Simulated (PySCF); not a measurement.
**C2H8BPSi (SMILES C=CBP[SiH3]) at 6 levels**

We compute a comparison of 6 runs (HF/STO-3G, B2PLYP/cc-pVDZ, PBE0/def2-SVP, TPSS/def2-SVP, B3LYP/6-311G**, CCSD(T)/cc-pVDZ) of C2H8BPSi. The job is set up through a Python script.

Program for the calculation: PySCF 2.14.0.

## (1) The system as given

C2H8BPSi has 13 atoms, charge 0, and is taken as a singlet. SMILES: `C=CBP[SiH3]`. Geometry: relaxed at GFN2-xTB. This is one conformer, not always the lowest.

Bond lengths: C1–C2 1.333 Å, C2–B3 1.545 Å, B3–P4 1.848 Å, P4–Si5 2.224 Å, C1–H6 1.080 Å, C1–H7 1.078 Å, C2–H8 1.088 Å, B3–H9 1.174 Å, P4–H10 1.382 Å, Si5–H11 1.462 Å, Si5–H12 1.462 Å, Si5–H13 1.468 Å. Some angles: C1–C2–B3 124.0°, C2–B3–P4 121.3°, B3–P4–Si5 104.6°, C1–C2–H8 117.0°, B3–C2–H8 118.9°, C2–C1–H6 122.9°, C2–C1–H7 121.2°, C2–B3–H9 121.0°, P4–B3–H9 117.6°, B3–P4–H10 102.0°.

## (2) Energy and forces at HF/STO-3G (run 1)

job.py

```python
import pyscf.grad
from pyscf import gto

molecule = gto.Mole()
molecule.atom = '''
C       -0.957310       2.431390       1.036720
C       -1.181220       1.186050       0.618050
B       -0.408060       0.511670      -0.536970
P       -0.543960      -1.304480      -0.851080
Si       1.547230      -2.052170      -0.734720
H       -1.474830       2.869720       1.877530
H       -0.228160       3.060860       0.552050
H       -1.923140       0.607170       1.163150
H        0.236420       1.146280      -1.284650
H       -1.032520      -1.769820       0.355580
H        1.459820      -3.505280      -0.873580
H        2.281340      -1.454370      -1.848270
H        2.224390      -1.727010       0.526180
'''
molecule.spin = 0
molecule.max_memory = 1860
molecule.basis = 'sto-3g'
molecule.charge = 0
molecule.verbose = 3
molecule.build()

calc0 = molecule.RHF()
calc0.conv_tol = 1e-10
calc0.kernel()
if not calc0.converged:
    calc0 = calc0.newton().run(calc0.mo_coeff, calc0.mo_occ)

e_final = calc0.e_tot
print('Final energy', e_final)
grad = calc0.Gradients().kernel()
calc0.analyze()
```

The run is started by

```bash
OMP_NUM_THREADS=1 python job.py
```

Log:

```text
converged SCF energy = -726.332326233252
[... 10 lines left out ...]
MO #1   energy= -78.8749425832679  occ= 2
[... 4 lines left out ...]
MO #6   energy= -7.19844446049376  occ= 2
[... 4 lines left out ...]
MO #11  energy= -3.9851887389063   occ= 2
[... 4 lines left out ...]
MO #16  energy= -0.737466791005496 occ= 2
[... 4 lines left out ...]
MO #21  energy= -0.446084441697594 occ= 2
[... 4 lines left out ...]
MO #26  energy= -0.333930197216902 occ= 2
[... 4 lines left out ...]
MO #31  energy= 0.501382102429691  occ= 0
[... 4 lines left out ...]
MO #36  energy= 0.672648636870307  occ= 0
[... 4 lines left out ...]
MO #41  energy= 1.03801858871909   occ= 0
[... 14 lines left out ...]
Dipole moment(X, Y, Z, Debye):  0.51769,  0.05872,  0.87052
```

Wall time 4.5 s (1 thread of Intel Xeon at 2.70GHz, shared host); peak memory 0.12 GiB.

## (3) The energy at B2PLYP/cc-pVDZ (run 2)

input.xyz

```xyz
13
C2H8BPSi
C     -0.957310     2.431390     1.036720
C     -1.181220     1.186050     0.618050
B     -0.408060     0.511670    -0.536970
P     -0.543960    -1.304480    -0.851080
Si     1.547230    -2.052170    -0.734720
H     -1.474830     2.869720     1.877530
H     -0.228160     3.060860     0.552050
H     -1.923140     0.607170     1.163150
H      0.236420     1.146280    -1.284650
H     -1.032520    -1.769820     0.355580
H      1.459820    -3.505280    -0.873580
H      2.281340    -1.454370    -1.848270
H      2.224390    -1.727010     0.526180
```

job.py

```python
from pyscf import gto, dft, mp

molecule = gto.M(
    atom='input.xyz',
    charge=0,
    spin=0,
    verbose=3,
    basis='cc-pvdz',
    max_memory=1860,
)

myscf = dft.RKS(molecule)
myscf.xc = '0.53*HF + 0.47*B88, 0.73*LYP'
myscf.conv_tol = 1e-10
myscf.grids.level = 5
myscf.kernel()
if not myscf.converged:
    myscf = myscf.newton().run(myscf.mo_coeff, myscf.mo_occ)

pt = mp.MP2(myscf, frozen=13).run()
e_tot = myscf.e_tot + 0.27 * pt.e_corr
print('PT2 part  %.8f' % (0.27 * pt.e_corr))
print(f'total energy: {e_tot:.8f} hartree')
myscf.analyze()
```

The run is started by

```bash
OMP_NUM_THREADS=1 python job.py
```

Log:

```text
converged SCF energy = -736.102815676983
[... 10 lines left out ...]
MO #6   energy= -6.91931241246286  occ= 2
[... 13 lines left out ...]
MO #20  energy= -0.483777754718418 occ= 2
[... 13 lines left out ...]
MO #34  energy= 0.131767769055605  occ= 0
[... 13 lines left out ...]
MO #48  energy= 0.420184529986032  occ= 0
[... 13 lines left out ...]
MO #62  energy= 0.674989126948816  occ= 0
[... 13 lines left out ...]
MO #76  energy= 1.01734542973811   occ= 0
[... 13 lines left out ...]
MO #90  energy= 1.53346798007639   occ= 0
[... 13 lines left out ...]
MO #104 energy= 1.98829651067429   occ= 0
[... 13 lines left out ...]
MO #118 energy= 3.09402508438268   occ= 0
[... 14 lines left out ...]
Dipole moment(X, Y, Z, Debye):  0.19491,  0.60861,  1.14683
```

Run time: 41 s. Hardware: 1 thread of Intel Xeon at 2.70GHz, shared host; peak memory 0.67 GiB.

Runs 3 to 4 aren't shown in full; the table further down has their settings and results.

## (4) Energy and gradient at B3LYP/6-311G(d,p) (run 5)

input.py

```python
from pyscf import gto, dft

mol = gto.M(
    atom='''
C       -0.957310       2.431390       1.036720
C       -1.181220       1.186050       0.618050
B       -0.408060       0.511670      -0.536970
P       -0.543960      -1.304480      -0.851080
Si       1.547230      -2.052170      -0.734720
H       -1.474830       2.869720       1.877530
H       -0.228160       3.060860       0.552050
H       -1.923140       0.607170       1.163150
H        0.236420       1.146280      -1.284650
H       -1.032520      -1.769820       0.355580
H        1.459820      -3.505280      -0.873580
H        2.281340      -1.454370      -1.848270
H        2.224390      -1.727010       0.526180
''',
    basis='6-311g**',
    max_memory=1860,
    verbose=3,
)

mf = dft.RKS(mol, xc='b3lyp')
mf.conv_tol = 1e-10
mf.grids.level = 5
mf.kernel()
if not mf.converged:
    mf = mf.newton().run(mf.mo_coeff, mf.mo_occ)

e_final = mf.e_tot
print('Final energy', e_final)
grad = mf.nuc_grad_method().kernel()
mf.analyze()
```

The run is started by

```bash
OMP_NUM_THREADS=1 python input.py
```

Log:

```text
converged SCF energy = -736.781572661698
[... 19 lines left out ...]
MO #10  energy= -4.6856048484119   occ= 2
[... 17 lines left out ...]
MO #28  energy= -0.0777546502470923 occ= 0
[... 17 lines left out ...]
MO #46  energy= 0.250330097810065  occ= 0
[... 17 lines left out ...]
MO #64  energy= 0.567915459169965  occ= 0
[... 17 lines left out ...]
MO #82  energy= 1.07375837193804   occ= 0
[... 17 lines left out ...]
MO #100 energy= 1.5923144914463    occ= 0
[... 17 lines left out ...]
MO #118 energy= 2.10239996279363   occ= 0
[... 17 lines left out ...]
MO #136 energy= 2.86611905551344   occ= 0
[... 17 lines left out ...]
MO #154 energy= 163.170282801075   occ= 0
[... 14 lines left out ...]
Dipole moment(X, Y, Z, Debye):  0.30667,  0.47541,  1.23236
```

Run time: 1.8 min. Hardware: 1 thread of Intel Xeon at 2.70GHz, shared host; peak memory 1.9 GiB.

## (5) The energy at CCSD(T)/cc-pVDZ (run 6)

run.py

```python
# C=CBP[SiH3]
from pyscf import gto, cc

molecule = gto.M(
    atom=[
    ('C', (-0.957310, 2.431390, 1.036720)),
    ('C', (-1.181220, 1.186050, 0.618050)),
    ('B', (-0.408060, 0.511670, -0.536970)),
    ('P', (-0.543960, -1.304480, -0.851080)),
    ('Si', (1.547230, -2.052170, -0.734720)),
    ('H', (-1.474830, 2.869720, 1.877530)),
    ('H', (-0.228160, 3.060860, 0.552050)),
    ('H', (-1.923140, 0.607170, 1.163150)),
    ('H', (0.236420, 1.146280, -1.284650)),
    ('H', (-1.032520, -1.769820, 0.355580)),
    ('H', (1.459820, -3.505280, -0.873580)),
    ('H', (2.281340, -1.454370, -1.848270)),
    ('H', (2.224390, -1.727010, 0.526180)),
],
    basis='cc-pvdz',
    verbose=4,
    max_memory=1860,
)

mf = molecule.RHF()
mf.conv_tol = 1e-10
mf.kernel()
if not mf.converged:
    mf = mf.newton().run(mf.mo_coeff, mf.mo_occ)

mycc = cc.CCSD(mf, frozen=13)
mycc.kernel()
e_t = mycc.ccsd_t()
etot = mycc.e_tot + e_t
print(f'total energy: {etot:.8f} hartree')
dip = mf.dip_moment()
pop, q = mf.mulliken_pop()
```

The run is started by

```bash
OMP_NUM_THREADS=1 python run.py
```

Log:

```text
PySCF version 2.14.0

[... 71 lines left out ...]
converged SCF energy = -734.731659253922
[... 12 lines left out ...]
Init t2, MP2 energy = -735.30280403281  E_corr(MP2) -0.571144778888303
[... 14 lines left out ...]
CCSD converged
[... 2 lines left out ...]
total energy: -735.39956940 hartree
Dipole moment(X, Y, Z, Debye):  0.27570,  0.86184,  1.24326
[... 132 lines left out ...]
charge of   12H =     -0.10830
```

Run time: 87 s. Hardware: 1 thread of Intel Xeon at 2.70GHz, shared host; peak memory 1 GiB.

## (6) Overview of the runs

| run | level | task | frozen core orbitals | energy (Eh) | dipole moment (D) of the reference | HOMO energy (eV) | LUMO energy (eV) | wall time |
| --- | --- | --- | --- | --- | --- | --- | --- | --- |
| 1 | HF/STO-3G | gradient | – | -726.332326 | 1.01 | -6.61 | 5.60 | 4.5 s |
| 2 | B2PLYP/cc-pVDZ | energy | 13 | -736.295056 | 1.31 | -7.77 | -0.47 | 41 s |
| 3 | PBE0/def2-SVP | gradient | – | -736.024284 | 1.33 | -7.05 | -1.92 | 61 s |
| 4 | TPSS/def2-SVP | gradient | – | -736.497728 | 1.29 | -6.10 | -2.62 | 1.9 min |
| 5 | B3LYP/6-311G** | gradient | – | -736.781573 | 1.36 | -6.85 | -2.12 | 1.8 min |
| 6 | CCSD(T)/cc-pVDZ | energy | 13 | -735.399569 | 1.54 | -9.26 | 1.73 | 87 s |

## (7) Outcome

| quantity | value |
| --- | --- |
| run 6: total energy | -735.39957 Eh |
| run 6: dipole moment (Hartree–Fock density) | 1.54 D |
| run 6: HOMO energy (Hartree–Fock orbitals) | -9.26 eV |
| run 6: LUMO energy (Hartree–Fock orbitals) | 1.73 eV |
| run 6: HOMO–LUMO gap (Hartree–Fock orbitals) | 10.98 eV |
| run 6: correlation energy (13 core orbitals frozen) | -667.9 mEh |
| run 6: (T) correction | -22.51 mEh |
| run 6: T1 diagnostic | 0.014 |

Over runs 1, 2, 3, 4, 5 the dipole moment (its size) runs from 1.01 D (HF/STO-3G) to 1.36 D (B3LYP/6-311G**). The two ends differ in method and basis. Over runs 1, 2, 3, 4, 5 the HOMO–LUMO gap runs from 3.48 eV (TPSS/def2-SVP) to 12.21 eV (HF/STO-3G). Totals of different functionals can't be ranked against each other. In run 1 the basis is minimal, so the values are rough. All runs together took 7 min, the longest 1.9 min.
